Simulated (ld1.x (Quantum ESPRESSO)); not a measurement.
# Ce: generating and testing an ultrasoft potential

Task: generate the file, and judge it by its errors in other configurations, its logarithmic derivatives, its ghosts and its cutoff.

The numbers are computed with ld1.x (Quantum ESPRESSO) 7.5 (PBEsol, scalar-relativistic, spin-unpolarised reference atom).

## 1. Starting point

The settings as typed:

```
element                 : cerium (Ce, Z = 58)
type                    : ultrasoft
frozen core             : [Kr] 4d10
valence charge          : 12
reference configuration : 4f1 5s2 5p6 5d0 6s0 6p0 (charge +3)
partial waves           : 5s (bound): rcut 1.85, rcutus 2.20 bohr; 6s (bound, empty): rcut 1.85, rcutus 2.20 bohr; 5p (bound): rcut 2.20, rcutus 2.90 bohr; 6p (bound, empty): rcut 2.20, rcutus 2.90 bohr; 5d (bound, empty): rcut 2.40, rcutus 2.75 bohr; 5d channel at -1.25 Ry: rcut 2.40, rcutus 2.75 bohr; 4f (bound): rcut 1.30, rcutus 1.65 bohr; 4f channel at -1.45 Ry: rcut 1.30, rcutus 1.65 bohr
local potential         : all-electron potential smoothed inside 1.30 bohr (lloc = -1)
core correction         : a·sin(br)/r model core inside 1.30 bohr
augmentation charge     : built from norm-conserving waves at rcut, not smoothed further
```

## 2. Generating the potential

Contents of Ce.in:

```
 &input
   title='Ce', zed=58., rel=1, dft='PBESOL', iswitch=3,
   config='[Xe] 4f1 5d0 6s0 6p0',
   nld=4, rlderiv=3.15, eminld=-7.0, emaxld=5.0, deld=0.02
 /
 &inputp
   pseudotype=3, tm=.true., lloc=-1, rcloc=1.30,
   nlcc=.true., rcore=1.30,
   file_pseudopw='Ce.UPF', file_wfcaegen='ae.wfc', file_wfcncgen='nc.wfc', file_beta='beta', file_chi='chi', file_wfcusgen='us.wfc'
 /
8
5S  1  0   2.00   0.00  1.85  2.20  0.0
6S  2  0   0.00   0.00  1.85  2.20  0.0
5P  2  1   6.00   0.00  2.20  2.90  0.0
6P  3  1   0.00   0.00  2.20  2.90  0.0
5D  3  2   0.00   0.00  2.40  2.75  0.0
5D  3  2   0.00  -1.25  2.40  2.75  0.0
4F  4  3   1.00   0.00  1.30  1.65  0.0
4F  4  3   0.00  -1.45  1.30  1.65  0.0
 &test
   configts(1)='4f1 5s2 5p6 5d0 6s0 6p0'
 /
```

Run with:

```console
$ ld1.x < Ce.in > Ce.out
```

Output in Ce.out (without the banner and most projector matrices):

```text
     Program LD1 v.7.5
     --------------------------- All-electron run ----------------------------

     Ce
     scalar relativistic calculation

     atomic number is 58.00
     dft =PBESOL   lsd =0 sic =0 latt =0  beta=0.20 tr2=1.0E-14
     Exchange-correlation= PBESOL
                           (   1   4  10   8   0   0   0)
     mesh =1255 r(mesh) = 100.94310 a.u. xmin = -7.00 dx = 0.01250
     1 Ry =  13.60569312 eV, c = 137.03599908

     n l     nl                  e(Ry)          e(Ha)          e(eV)
     1 0     1S 1( 2.00)     -2960.2733     -1480.1366    -40276.5698
     2 0     2S 1( 2.00)      -475.4705      -237.7353     -6469.1057
     2 1     2P 1( 6.00)      -426.0671      -213.0336     -5796.9386
     3 0     3S 1( 2.00)      -103.7303       -51.8652     -1411.3232
     3 1     3P 1( 6.00)       -88.0208       -44.0104     -1197.5838
     4 0     4S 1( 2.00)       -22.3529       -11.1764      -304.1263
     4 1     4P 1( 6.00)       -17.2234        -8.6117      -234.3359
     3 2     3D 1(10.00)       -65.6950       -32.8475      -893.8265
     5 0     5S 1( 2.00)        -4.6830        -2.3415       -63.7156
     5 1     5P 1( 6.00)        -3.3768        -1.6884       -45.9439
     4 2     4D 1(10.00)        -9.8422        -4.9211      -133.9096
     4 3     4F 1( 1.00)        -2.1093        -1.0546       -28.6978
     5 2     5D 1( 0.00)        -1.7359        -0.8679       -23.6175
     6 0     6S 1( 0.00)        -1.5079        -0.7539       -20.5155
     6 1     6P 1( 0.00)        -1.1712        -0.5856       -15.9350

     final scf error:  6.3E-15 reached in  24 iterations

     Etot =  -17711.532899 Ry,   -8855.766449 Ha, -240977.681355 eV

     Ekin =   18772.291440 Ry,    9386.145720 Ha,  255410.036548 eV
     Encl =  -42815.811754 Ry,  -21407.905877 Ha, -582538.795535 eV
     Eh   =    6742.402769 Ry,    3371.201385 Ha,   91735.062991 eV
     Exc  =    -410.415354 Ry,    -205.207677 Ha,   -5583.985359 eV

     normalization and overlap integrals

     s(1S/1S) =  1.000000  <r> =   0.0246  <r2> =    0.0008  r(max) =   0.0158
     s(2S/2S) =  1.000000  <r> =   0.1052  <r2> =    0.0131  r(max) =   0.0887
     s(2P/2P) =  1.000000  <r> =   0.0924  <r2> =    0.0104  r(max) =   0.0717
     s(3S/3S) =  1.000000  <r> =   0.2788  <r2> =    0.0888  r(max) =   0.2534
     s(3P/3P) =  1.000000  <r> =   0.2768  <r2> =    0.0888  r(max) =   0.2502
     s(4S/4S) =  1.000000  <r> =   0.6374  <r2> =    0.4583  r(max) =   0.5928
     s(4P/4P) =  1.000000  <r> =   0.6749  <r2> =    0.5178  r(max) =   0.6154
     s(3D/3D) =  1.000000  <r> =   0.2537  <r2> =    0.0758  r(max) =   0.2049
     s(5S/5S) =  1.000000  <r> =   1.5016  <r2> =    2.5258  r(max) =   1.3697
     s(5P/5P) =  1.000000  <r> =   1.7136  <r2> =    3.3051  r(max) =   1.5327
     s(4D/4D) =  1.000000  <r> =   0.7443  <r2> =    0.6423  r(max) =   0.6551
     s(4F/4F) =  1.000000  <r> =   1.0592  <r2> =    1.4380  r(max) =   0.7061
     s(5D/5D) =  1.000000  <r> =   2.3307  <r2> =    6.1912  r(max) =   1.9928
     s(6S/6S) =  1.000000  <r> =   3.3740  <r2> =   12.6572  r(max) =   3.1647
     s(6P/6P) =  1.000000  <r> =   3.9313  <r2> =   17.2083  r(max) =   3.6769

     ------------------------ End of All-electron run ------------------------

     --------------------- Generating US pseudopotential ---------------------

      Generating local potential from pseudized AE potential:
      Matching radius rcloc =   1.3000

      Local pseudo, rcloc= 1.303 Estimated cut-off energy=    14.02 Ry

      Computing core charge for nlcc:

       r > 1.30 : true rho core
       r < 1.30 : rho core = a sin(br)/r    a=   5.70  b=   2.13

      Integrated core pseudo-charge :   4.20

      Wfc   5S  rcut= 1.849  Using Troullier-Martins method
      Wfc-us  5S rcutus= 2.202  Estimated cut-off energy=    11.18 Ry

      Wfc   6S  rcut= 1.849  Using Troullier-Martins method
      Wfc-us  6S rcutus= 2.202  Estimated cut-off energy=    22.22 Ry

      Wfc   5P  rcut= 2.202  Using Troullier-Martins method
      Wfc-us  5P rcutus= 2.900  Estimated cut-off energy=    10.43 Ry

      Wfc   6P  rcut= 2.202  Using Troullier-Martins method
      Wfc-us  6P rcutus= 2.900  Estimated cut-off energy=    19.66 Ry

      Wfc   5D  rcut= 2.374  Using Troullier-Martins method
      Wfc-us  5D rcutus= 2.758  Estimated cut-off energy=    15.33 Ry

      Wfc   5D  rcut= 2.374  Using Troullier-Martins method
      Wfc-us  5D rcutus= 2.758  Estimated cut-off energy=    17.57 Ry

      Wfc   4F  rcut= 1.303  Using Troullier-Martins method
      Wfc-us  4F rcutus= 1.632  Estimated cut-off energy=    59.72 Ry

      Wfc   4F  rcut= 1.303  Using Troullier-Martins method
      Wfc-us  4F rcutus= 1.632  Estimated cut-off energy=    71.92 Ry

       Warning: n=1, l=0 expected 0 nodes, found 1
       Setting wfc to zero for this iteration
       (This warning will only be printed once per wavefunction)

     ------------------- End of pseudopotential generation -------------------

     [... the all-electron block is printed once more ...]


     Computing logarithmic derivative in   3.14504

       Warning: n=3, l=1 expected 1 nodes, found 3
       Setting wfc to zero for this iteration
       (This warning will only be printed once per wavefunction)

       Zero norm: self consistency problem; state:  6 (l=  1, j=0.0)
     Computing logarithmic derivative in   3.14504
     Computing the partial wave expansion
     R is outside the sphere for l=    0 j= 0.00
     R is outside the sphere for l=    0 j= 0.00
     R is outside the sphere for l=    1 j= 0.00
     R is outside the sphere for l=    1 j= 0.00
     R is outside the sphere for l=    2 j= 0.00
     R is outside the sphere for l=    2 j= 0.00
     R is outside the sphere for l=    3 j= 0.00
     R is outside the sphere for l=    3 j= 0.00

     ---------------------- Testing the pseudopotential ----------------------

     Ce
     scalar relativistic calculation

     atomic number is 58.00   valence charge is 12.00
     dft =PBESOL   lsd =0 sic =0 latt =0  beta=0.20 tr2=1.0E-14
     mesh =1255 r(mesh) = 100.94310 xmin = -7.00 dx = 0.01250

     n l     nl             e AE (Ry)        e PS (Ry)    De AE-PS (Ry)
     4 3     4F   1( 1.00)       -2.10925       -2.18241        0.07316  !
     1 0     5S   1( 2.00)       -4.68301       -4.65865       -0.02435  !
     2 1     5P   1( 6.00)       -3.37682       -3.34530       -0.03151  !
     3 2     5D   1( 0.00)       -1.73585       -1.69857       -0.03729  !
     2 0     6S   1( 0.00)       -1.50786       -1.35579       -0.15207  !
     3 1     6P   1( 0.00)       -1.17120       -1.17120        0.00000

     eps = 7.2E-16  iter = 35

     Etot =  -17711.532899 Ry,   -8855.766449 Ha, -240977.681355 eV
     Etotps =   -80.414821 Ry,     -40.207411 Ha,   -1094.099380 eV

     Ekin =      17.923943 Ry,       8.961972 Ha,     243.867672 eV
     Encl =    -155.886603 Ry,     -77.943302 Ha,   -2120.945283 eV
     Ehrt =      45.559043 Ry,      22.779522 Ha,     619.862361 eV
     Ecxc =     -15.522467 Ry,      -7.761233 Ha,    -211.193917 eV
     (Ecc =      -5.157311 Ry,      -2.578656 Ha,     -70.168797 eV)
     Epseu=      27.511262 Ry,      13.755631 Ha,     374.309787 eV

     ---------------------- End of pseudopotential test ----------------------
```

Run time: 2.8 s. Hardware: 1 thread of Neoverse-V2, shared host. This counts the later configuration tests of the new file too.

All-electron and pseudo partial waves u(r) = r·R(r), from the program's wave files:

```
r (bohr)    6s AE    6s PS
   0.145  -0.0769  -0.1722
   0.290  -0.0506  -0.3294
   0.435   0.2068  -0.4586
   0.580   0.1934  -0.5498
   0.725   0.0066  -0.5977
   0.870  -0.1921  -0.6012
   1.015  -0.3229  -0.5634
   1.160  -0.3685  -0.4906
   1.305  -0.3408  -0.3909
   1.450  -0.2599  -0.2730
   1.595  -0.1468  -0.1451
   1.740  -0.0186  -0.0141
   1.885   0.1115   0.1141
   2.030   0.2342   0.2348
   2.175   0.3439   0.3439
   2.320   0.4372   0.4372
   2.465   0.5130   0.5130
   2.610   0.5713   0.5713
   2.755   0.6134   0.6134
   2.900   0.6409   0.6409
   3.045   0.6552   0.6552
   3.190   0.6584   0.6584
   3.335   0.6521   0.6521
   3.480   0.6379   0.6379
   3.625   0.6174   0.6174
   3.770   0.5919   0.5919
```

(Part 1 of 2 ends here.)
